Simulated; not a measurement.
**MnCH₂ (sextet): from a generated start to a stationary point**

The runs use an electronic-structure code, Gaussian basis; UKS PBE0/def2-TZVP.

**1. Starting geometry**

4 atoms, charge 0, spin multiplicity 6.

Atoms are counted from 1 here; the program's logs count them from 0.

Bond lengths: Mn1–C2 1.985 Å, C2–H3 1.095 Å, C2–H4 1.095 Å. Angles: Mn1–C2–H3 126.7°, Mn1–C2–H4 126.7°, H3–C2–H4 106.6°.

Coordinates:

```
Mn   -0.4229   -0.0013   -0.0011
C     1.5623    0.0049    0.0040
H     2.2139    0.8850    0.0031
H     2.2194   -0.8711    0.0082
```

The start was built by rule and, where that kept it together, relaxed with GFN2-xTB. Sticks and bond lists go by distance. 

**2. The run**

File in.yaml:

```yaml
crystal:
  periodic: [false, false, false]
  atoms:
    - {symbol: Mn, position_ang: [-0.422898, -0.001329, -0.001076]}
    - {symbol: C, position_ang: [1.562333, 0.004911, 0.003975]}
    - {symbol: H, position_ang: [2.213881, 0.884991, 0.003106]}
    - {symbol: H, position_ang: [2.219388, -0.871055, 0.008173]}
basis:
  gaussian: {orbitals: def2-TZVP}
magnetization: {spin_polarized: true, initial_magnetization: 5}
hamiltonian: {xc: pbe0}
relax: {f_tol: 0.004, max_steps: 80}
```

Command:

```sh
> dft run in.yaml --threads 1 --pin off --events-out ev --progress --plain --max-ram 2176MiB
```

**Question.** How long does this run take on 1 thread of Intel Xeon Platinum 8488C, shared host, and how much memory does it need?

About 50 s, with a peak of 0.25 GiB.
